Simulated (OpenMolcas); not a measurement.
**Re³⁺ among point charges: CASSCF and CASPT2 levels and susceptibility**

Aim: the splitting of the states of Re³⁺ in the field of 6 point charges, its lowest levels with spin-orbit coupling and its magnetic susceptibility.

Method: state-averaged CASSCF and CASPT2, spin-orbit coupling by RASSI with atomic mean-field integrals. Code: OpenMolcas 26.06.

### 1 Starting point

| Quantity | Value |
| --- | --- |
| Species | Re³⁺ (rhenium, Z = 75, 72 electrons) |
| Basis | ANO-RCC-VDZP [7s6p4d2f1g], 68 functions |
| Scalar Hamiltonian | DKH2, point nucleus |
| Inactive shells | 1s 2s 2p 3s 3p 3d 4s 4p 4d 4f 5s 5p |
| Active space | 4 electrons in 5 orbitals (5d) |
| Some configurations of this space | 5d4 |
| Orbitals | optimised for each spin and parity, averaged over all roots |

The outer shells:

5d4
```
5d [↑ ][↑ ][↑ ][↑ ][  ]
```

The ion sits among 6 point charges of -1.7 e arranged as an octahedron (Oh), 1.8 Å from the ion.

The work runs as a chain of OpenMolcas steps in one folder; each step below is one input file. Labels, J, g values, rates, χT and fits are worked out afterwards by a script from the matrices that RASSI stores. The input lists half of the charges; inversion (Group=XYZ) makes the rest.

### 2 Basis and integrals

File a.inp:

```
&GATEWAY
Coord
1

Re 0.0 0.0 0.0
Basis=ANO-RCC-VDZP
Group=XYZ
NoMove
AngMom=0.0 0.0 0.0
AMFI
XField
3 Angstrom 0
1.800000 0.000000 0.000000 -1.700000
0.000000 1.800000 0.000000 -1.700000
0.000000 0.000000 1.800000 -1.700000
&SEWARD
```

Output:

```text
Basis set label: RE.ANO-RCC...7S6P4D2F1G.

      Electronic valence basis set:
      ------------------
      Associated Effective Charge  75.000000 au
      Associated Actual Charge     75.000000 au
      Nuclear Model: Point charge

      Shell  nPrim  nBasis  Cartesian Spherical Contaminant
         s      24       7        X
         p      21       6        X
         d      15       4                 X
         f      11       2                 X
         g       4       1                 X
                  Relativistic Douglas-Kroll-Hess integrals:
                    - DKH order of Hamiltonian: 2
                    - DKH order of Properties : 0
                  Atomic mean-field integrals
```

### 3 Reference wave functions, quintets of even parity, 5 roots

File a.inp:

```
&RASSCF
FileOrb=start.orb
Symmetry=1
Spin=5
nActEl=4 0 0
Inactive=15 19
Ras2=5 0
CIRoot=5 5 1
SDav=5
CIMx=300
Iter=120 100
PrWF=0.3
OrbListing=Nothing
MaxOrb=0
>>> COPY $Project.JobIph JOB001
```

start.orb holds the contracted functions of the basis, ordered by shell, or the orbitals of the step before.

Output, cut to the lines that bear on the results:

```text
[...]
      Number of active orbitals                  5
[...]
      Spin quantum number                      2.0
[...]
      Active orbitals                            5   0
[...]
      Number of CSFs                             5
      Number of root(s) required                 5
[...]
      Convergence after 11 iterations
[...]
      Natural orbitals and occupation numbers for root  1
      sym 1:   1.000000   1.000000  -0.000000   1.000000   1.000000
      Natural orbitals and occupation numbers for root  2
      sym 1:   1.000000   1.000000   1.000000   1.000000  -0.000000
      Natural orbitals and occupation numbers for root  3
      sym 1:   1.000000   0.000000   1.000000   1.000000   1.000000
::    RASSCF root number  1 Total energy: -16683.90067127
::    RASSCF root number  2 Total energy: -16683.90067127
::    RASSCF root number  3 Total energy: -16683.79860142
::    RASSCF root number  4 Total energy: -16683.79860142
::    RASSCF root number  5 Total energy: -16683.79860142
```

### 4 Reference wave functions, triplets of even parity, 45 roots

File a.inp:

```
&RASSCF
FileOrb=start.orb
Symmetry=1
Spin=3
nActEl=4 0 0
Inactive=15 19
Ras2=5 0
CIRoot=45 45 1
SDav=45
CIMx=300
Iter=120 100
PrWF=0.3
OrbListing=Nothing
MaxOrb=0
>>> COPY $Project.JobIph JOB002
```

Output, cut to the lines that bear on the results:

```text
[...]
      Number of active orbitals                  5
[...]
      Spin quantum number                      1.0
[...]
      Active orbitals                            5   0
[...]
      Number of CSFs                            45
      Number of root(s) required                45
[...]
      Convergence after  8 iterations
[...]
      Natural orbitals and occupation numbers for root  1
      sym 1:   1.973123   1.003600   0.018570   0.996408   0.008298
      Natural orbitals and occupation numbers for root  2
      sym 1:   1.002898   1.973433   0.017946   0.997120   0.008603
      Natural orbitals and occupation numbers for root  3
      sym 1:   1.970280   0.999556   0.009536   1.000444   0.020184
::    RASSCF root number  1 Total energy: -16683.92010128
::    RASSCF root number  2 Total energy: -16683.92010128
::    RASSCF root number  3 Total energy: -16683.92010128
[...]
::    RASSCF root number 27 Total energy: -16683.71932279
::    RASSCF root number 28 Total energy: -16683.71043957
::    RASSCF root number 29 Total energy: -16683.71043957
::    RASSCF root number 30 Total energy: -16683.69646065
```

### 5 CASSCF: singlets of even parity, 50 roots

File a.inp:

```
&RASSCF
FileOrb=start.orb
Symmetry=1
Spin=1
nActEl=4 0 0
Inactive=15 19
Ras2=5 0
CIRoot=50 50 1
SDav=50
CIMx=300
Iter=120 100
PrWF=0.3
OrbListing=Nothing
MaxOrb=0
>>> COPY $Project.JobIph JOB003
```

Output, cut to the lines that bear on the results:

```text
[...]
      Number of active orbitals                  5
[...]
      Spin quantum number                      0.0
[...]
      Active orbitals                            5   0
[...]
      Number of CSFs                            50
      Number of root(s) required                50
[...]
      Convergence after  8 iterations
[...]
      Natural orbitals and occupation numbers for root  1
      sym 1:   1.935840   0.930549   1.073883   0.047610   0.012117
      Natural orbitals and occupation numbers for root  2
      sym 1:   1.128144   1.928079   0.012298   0.885517   0.045962
      Natural orbitals and occupation numbers for root  3
      sym 1:   1.937502   0.976246   1.023754   0.012768   0.049730
::    RASSCF root number  1 Total energy: -16683.88193024
::    RASSCF root number  2 Total energy: -16683.88193024
::    RASSCF root number  3 Total energy: -16683.88193024
[...]
::    RASSCF root number 27 Total energy: -16683.68631174
::    RASSCF root number 28 Total energy: -16683.68148073
::    RASSCF root number 29 Total energy: -16683.65287245
::    RASSCF root number 30 Total energy: -16683.65287245
```

### 6 State interaction with spin-orbit coupling

File a.inp:

```
&RASSI
NrOfJobIphs=3 5 45 50
1 2 3 4 5
1 2 3 4 5 6 7 8 9 10 11 12 13 14 15 16 17 18 19 20 21 22 23 24 25 26 27
28 29 30 31 32 33 34 35 36 37 38 39 40 41 42 43 44 45
1 2 3 4 5 6 7 8 9 10 11 12 13 14 15 16 17 18 19 20 21 22 23 24 25 26 27
28 29 30 31 32 33 34 35 36 37 38 39 40 41 42 43 44 45 46 47 48 49 50
IphNames
JOB001
JOB002
JOB003
EJob
SpinOrbit
DIPRint=1.0
SOCoupling=1000.0
Subsets=2
Property=9
'ANGMOM' 1 'ANGMOM' 2 'ANGMOM' 3 'MLTPL  1' 1 'MLTPL  1' 2 'MLTPL  1' 3
'AMFI' 1 'AMFI' 2 'AMFI' 3
SOProperty=3
'ANGMOM' 1 'ANGMOM' 2 'ANGMOM' 3
```

Output, cut to the lines that bear on the results:

```text
SPIN-FREE ENERGIES:
  (Shifted by EMIN (a.u.) =     -16683.9201012843)
 SF State       Relative EMIN(au)   Rel lowest level(eV)    D:o, cm**(-1)      L_eff
     6             0.0000000000        0.0000000000              0.0000         3.8
     7             0.0000000000        0.0000000000              0.0000         3.8
     8             0.0000000000        0.0000000000              0.0000         3.8
     1             0.0194300125        0.5287175761           4264.3948         2.0
     2             0.0194300125        0.5287175761           4264.3948         2.0
    51             0.0381710467        1.0386870944           8377.5764         4.6
    52             0.0381710467        1.0386870944           8377.5764         4.6
    53             0.0381710467        1.0386870944           8377.5764         4.6
    54             0.0429059456        1.1675302579           9416.7666         4.7
    55             0.0429059456        1.1675302579           9416.7666         4.7
[...]
Eigenvalues of complex Hamiltonian:
   -----------------------------------
  (Shifted by EMIN (a.u.) =     -16683.9201012843)
 SO State       Relative EMIN(au)   Rel lowest level(eV)    D:o, cm**(-1)     J-value
     1            -0.0353069571        0.0000000000              0.0000         2.7
     2            -0.0207793991        0.3953149920           3188.4304         2.8
     3            -0.0207793991        0.3953149924           3188.4304         2.8
     4            -0.0207793991        0.3953149927           3188.4304         2.9
     5            -0.0088472564        0.7200051359           5807.2331         2.8
     6            -0.0088472565        0.7200051353           5807.2331         2.6
     7            -0.0072267421        0.7641015764           6162.8948         3.2
     8            -0.0072267422        0.7641015755           6162.8948         3.0
     9            -0.0072267422        0.7641015756           6162.8948         2.9
    10             0.0158781978        1.3928190204          11233.8430         2.4
    11             0.0177215485        1.4429791483          11638.4117         2.5
[...]
```

Time for these steps: 38 s (1 thread, shared host).

Spin-free states, with their symmetry labels:

```csv
state,degeneracy,E (cm-1),free-ion L (%)
3T1,3,0,H (38)
5E,2,4264,D (100)
1T2,3,8378,G (51)
1E,2,9417,I (54)
1A1,1,17383,G (44)
3E,2,19938,H (85)
3T1,3,20046,H (46)
3T2,3,20834,F (55)
3A1,1,22358,G (100)
3A2,1,23305,F (100)
3E,2,25940,D (56)
5T2,3,26666,D (100)
1T2,3,27683,I (60)
1A2,1,27812,I (90)
1T1,3,29765,G (43)
1E,2,31841,D (44)
3T1,3,33341,G (30)
3T2,3,34424,D (40)
1A1,1,40747,G (80)
1T1,3,43163,G (53)
3T1,3,43417,H (53)
3T2,3,44066,H (59)
1T2,3,44577,F (59)
3E,2,46015,G (45)
```

With spin-orbit coupling:

| E (cm-1) | Degeneracy | Label | 2S+1 |
| --- | --- | --- | --- |
| 0.0 | 1 | A1 | 3 |
| 3188 | 3 | T1 | 3 |
| 5807 | 2 | E | 3 |
| 6163 | 3 | T2 | 3 |
| 11234 | 1 | A2 | 5 |
| 11638 | 3 | T2 | 5 |
| 12177 | 2 | E | 5 |
| 12668 | 3 | T1 | 5 |
| 12752 | 1 | A1 | 5 |
| 14670 | 3 | T2 | 1 |
| 15584 | 2 | E | 1 |
| 22129 | 1 | A1 | 3 |
| 24097 | 3 | T1 | 3 |
| 25291 | 3 | T1 | 3 |
| 26206 | 2 | E | 3 |
| 26603 | 1 | A1 | 1 |
| 26957 | 3 | T2 | 3 |
| 27011 | 3 | T1 | 3 |
| 27390 | 3 | T2 | 3 |
| 28424 | 3 | T2 | 3 |
| 28693 | 2 | E | 3 |
| 28753 | 3 | T2 | 3 |
| 29263 | 3 | T1 | 3 |
| 29756 | 1 | A2 | 3 |

The table of states holds 24 of 43 computed; the rest, higher up, is left out.

Powder χT (cm³ K/mol): 0.00 at 2 K, 0.00 at 5 K, 0.01 at 10 K, 0.02 at 20 K, 0.04 at 50 K, 0.08 at 100 K, 0.11 at 150 K, 0.15 at 200 K, 0.19 at 250 K, 0.23 at 300 K.

A ligand-field fit to the states below 45000 cm-1 gives 10Dq = 22773 cm-1, B = 720 cm-1 and C = 2982 cm-1 (C/B = 4.14), with a deviation of 302 cm-1.

(Continued in part 2 of 2.)

Run times: of two timed runs behind this, the shorter took 19 s of wall time and the longer 38 s, on one thread (processor not recorded).
